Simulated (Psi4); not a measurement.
**UPBE0/def2-SVP (core potential) run of CH3ClIn (SMILES [CH3][In][Cl])**

What is the energy change on altering one bond length of CH3ClIn at UPBE0/def2-SVP (core potential)? 

Program for the calculation: Psi4 1.11.

## (1) The structure to begin with

CH3ClIn has 6 atoms, charge 0, and is taken as a doublet. SMILES: `[CH3][In][Cl]`. The shape is that of a PBE0-D4/def2-TZVP optimisation.

Bond lengths: C1–In2 2.214 Å, In2–Cl3 2.383 Å, C1–H4 1.090 Å, C1–H5 1.087 Å, C1–H6 1.090 Å. Angles: C1–In2–Cl3 112.2°, In2–C1–H4 106.0°, In2–C1–H5 110.5°, In2–C1–H6 106.1°, H4–C1–H5 111.6°, H4–C1–H6 110.7°, H5–C1–H6 111.6°.

## (2) Energy and gradient at UPBE0/def2-SVP (core potential)

ch3clin.inp

```
memory 1.6 GB

molecule system {
  0 2
  C      0.740500    -0.195100    -0.316400
  In    -1.031600     1.116800    -0.120100
  Cl    -2.649300     0.223900     1.384500
  H      0.366000    -1.156300    -0.668900
  H      1.457300     0.235100    -1.011300
  H      1.159000    -0.288400     0.686000
  symmetry c1
  no_reorient
  no_com
}

set {
  basis                def2-SVP
  reference            uks
  puream               true
  e_convergence        1e-09
  d_convergence        1e-08
  scf_type             pk
  dft_radial_points    99
  dft_spherical_points 590
  maxiter              200
}

gradient("pbe0")
```

Run with:

```
$ psi4 -n 1 ch3clin.inp ch3clin.out
```

ch3clin.out:

```text
[...]
    !!!  WARNING: ECP capability is in beta. Please check occupations closely.  !!!
[...]
  Running in c1 symmetry.
[...]
  Nuclear repulsion =  151.824057039081680
[...]
  Multiplicity = 2
[...]
  Nalpha       = 24
  Nbeta        = 23
[...]
    Number of basis functions: 73
[...]
   @UKS iter   1:  -689.58109775094090   -9.67700e-01   1.00721e-02 DIIS/ADIIS
[...]
   @UKS iter  13:  -689.89261013353689   -9.32232e-12   9.04793e-09 DIIS
[...]
   @S^2 Observed:                7.565470785E-01
[...]
    Orbital Energies [Eh]
    ---------------------
    Alpha Occupied:
       1A   -101.631854     2A    -10.248323     3A     -9.482115
       4A     -7.220621     5A     -7.215631     6A     -7.215341
       7A     -4.723784     8A     -3.122537     9A     -3.116783
      10A     -3.114007    11A     -0.815740    12A     -0.797392
      13A     -0.790497    14A     -0.788657    15A     -0.786600
      16A     -0.757852    17A     -0.705852    18A     -0.432609
      19A     -0.431257    20A     -0.412303    21A     -0.322789
      22A     -0.302183    23A     -0.299728    24A     -0.216277
    Alpha Virtual:
      25A     -0.059995    26A      0.016410    27A      0.031227
[...]
  @UKS Final Energy:  -689.89261013353689
   => Energetics <=
    Nuclear Repulsion Energy =            151.8240570390816799
    One-Electron Energy =               -1326.4202413151135715
    Two-Electron Energy =                 523.6366358970551573
    DFT Exchange-Correlation Energy =     -38.9330617545601427
    Empirical Dispersion Energy =           0.0000000000000000
    VV10 Nonlocal Energy =                  0.0000000000000000
    Total Energy =                       -689.8926101335368912
[...]
 Multipole Moments:
 ------------------------------------------------------------------------------------
     Multipole            Electronic (a.u.)      Nuclear  (a.u.)        Total (a.u.)
 ------------------------------------------------------------------------------------
 L = 1.  Multiply by 2.5417464519 to convert [e a0] to [Debye]
 Dipole X            :        113.0098241         -112.0161617            0.9936624
 Dipole Y            :        -46.7370931           47.0143073            0.2772142
 Dipole Z            :        -34.9973949           34.2452389           -0.7521560
 Magnitude           :                                                    1.2766955
[...]
  -Total Gradient:
     Atom            X                  Y                   Z
    ------   -----------------  -----------------  -----------------
       1        0.002628136006    -0.002093382443    -0.000276058351
       2       -0.000856493682    -0.003199080323     0.002520713887
       3        0.003406130821     0.001546444519    -0.002956221398
       4        0.001806431756     0.005516008690     0.002082285990
       5       -0.004382126827    -0.002389899511     0.004098796423
       6       -0.002613100882     0.000628554423    -0.005468604238
[...]
```

It took 15 s on 1 thread of Intel Xeon 6975P-C (Granite Rapids), shared host; peak memory 0.83 GiB.

## (3) The distorted shape, same level

job.in

```
memory 1.6 GB

molecule geom {
  0 2
  C      1.19609837    -0.49066550    -0.40087516
  In    -2.15268529     1.98846620    -0.02992192
  Cl    -5.20969525     0.30112975     2.81336000
  H      0.48839594    -2.30707025    -1.06700362
  H      2.75389788     0.44427461    -1.91108003
  H      1.98694875    -0.66697695     1.49338631
  units bohr
  symmetry c1
  no_reorient
  no_com
}

set {
  reference uks
  puream true
  e_convergence 1e-09
  d_convergence 1e-08
  scf_type pk
  dft_radial_points 99
  dft_spherical_points 590
  maxiter 200
}

E, wfn = gradient('pbe0/def2-SVP', return_wfn=True)
oeprop(wfn, 'MULLIKEN_CHARGES', 'DIPOLE', 'LOWDIN_CHARGES')
print_variables()
```

Run with:

```
$ psi4 job.in job.out -n 1
```

job.out:

```text
[...]
    !!!  WARNING: ECP capability is in beta. Please check occupations closely.  !!!
[...]
  Running in c1 symmetry.
[...]
  Nuclear repulsion =  151.191596842654462
[...]
  Multiplicity = 2
[...]
  Nalpha       = 24
  Nbeta        = 23
[...]
    Number of basis functions: 73
[...]
   @UKS iter   1:  -689.59986167207330   -9.88894e-01   9.53079e-03 ADIIS/DIIS
[...]
   @UKS iter  14:  -689.88121873550699   -1.59162e-12   4.57656e-09 DIIS
[...]
   @S^2 Observed:                7.565779205E-01
[...]
    Orbital Energies [Eh]
    ---------------------
    Alpha Occupied:
       1A   -101.632339     2A    -10.262595     3A     -9.482602
       4A     -7.221124     5A     -7.216109     6A     -7.215827
       7A     -4.724168     8A     -3.122930     9A     -3.117209
      10A     -3.114356    11A     -0.816180    12A     -0.797253
      13A     -0.790940    14A     -0.789014    15A     -0.786906
      16A     -0.758236    17A     -0.695128    18A     -0.432552
      19A     -0.412835    20A     -0.409590    21A     -0.322313
      22A     -0.302636    23A     -0.299876    24A     -0.216826
    Alpha Virtual:
      25A     -0.060247    26A      0.015766    27A      0.027433
[...]
  @UKS Final Energy:  -689.88121873550699
   => Energetics <=
    Nuclear Repulsion Energy =            151.1915968426544623
    One-Electron Energy =               -1325.1824009019126152
    Two-Electron Energy =                 523.0041171429073756
    DFT Exchange-Correlation Energy =     -38.8945318191562492
    Empirical Dispersion Energy =           0.0000000000000000
    VV10 Nonlocal Energy =                  0.0000000000000000
    Total Energy =                       -689.8812187355069909
[...]
  -Total Gradient:
     Atom            X                  Y                   Z
    ------   -----------------  -----------------  -----------------
       1       -0.041822323727    -0.031473684692     0.044545562714
       2       -0.001247585501    -0.003630298209     0.003023308281
       3        0.003457159659     0.001672805380    -0.003065204961
       4        0.000327716953     0.005535258232     0.004117308005
       5        0.044153770761     0.028122431986    -0.043839825061
       6       -0.004880866563    -0.000216832101    -0.004780268686
[...]
 Multipole Moments:
 ------------------------------------------------------------------------------------
     Multipole            Electronic (a.u.)      Nuclear  (a.u.)        Total (a.u.)
 ------------------------------------------------------------------------------------
 L = 1.  Multiply by 2.5417464519 to convert [e a0] to [Debye]
 Dipole X            :        122.3357309         -121.3653776            0.9703534
 Dipole Y            :        -41.1251922           41.4032304            0.2780382
 Dipole Z            :        -44.0478794           43.3088114           -0.7390680
 Magnitude           :                                                    1.2510445
[...]
  Mulliken Charges: (a.u.)
   Center  Symbol    Alpha    Beta     Spin     Total
       1     C     3.34968  3.01879  0.33089 -0.36847
       2    IN    10.59101  9.99108  0.59993  0.41791
       3    CL     8.71482  8.62703  0.08779 -0.34185
       4     H     0.45179  0.45376 -0.00196  0.09445
       5     H     0.44092  0.45552 -0.01461  0.10356
       6     H     0.45179  0.45382 -0.00203  0.09439
   Total alpha = 24.00000, Total beta = 23.00000, Total charge = -0.00000
  Lowdin Charges: (a.u.)
   Center  Symbol    Alpha    Beta     Spin     Total
[...]
```

Run time: 15 s. Hardware: 1 thread of Intel Xeon 6975P-C (Granite Rapids), shared host; peak memory 0.83 GiB.

## (4) Summary of results

At UPBE0/def2-SVP (core potential):

| quantity | value |
| --- | --- |
| first shape: total energy | -689.89261 Eh |
| first shape: dipole moment | 3.25 D |
| first shape: HOMO energy (highest over α and β) | -5.89 eV |
| first shape: LUMO energy (lowest over α and β) | -3.12 eV |
| first shape: ⟨S²⟩ | 0.757 |
| first shape: largest force on an atom | 0.332 eV/Å |
| distorted shape: total energy | -689.88122 Eh |
| distorted shape: dipole moment | 3.18 D |
| distorted shape: HOMO energy (highest over α and β) | -5.90 eV |
| distorted shape: LUMO energy (lowest over α and β) | -3.13 eV |
| distorted shape: ⟨S²⟩ | 0.757 |
| distorted shape: largest force on an atom | 3.534 eV/Å |
| energy change with the C1–H5 bond stretched from 1.087 to 1.250 Å | 0.310 eV |

**Reading.** With the C1–H5 bond stretched from 1.087 to 1.250 Å the energy rises by 0.31 eV (29.9 kJ/mol). The first shape isn't relaxed at this level, so the change isn't measured from a minimum. The largest force (first shape) is 0.33 eV/Å: the shape isn't a stationary point for this species at this level. Mulliken charges (distorted shape) run from -0.37 on C1 to +0.42 on In2.
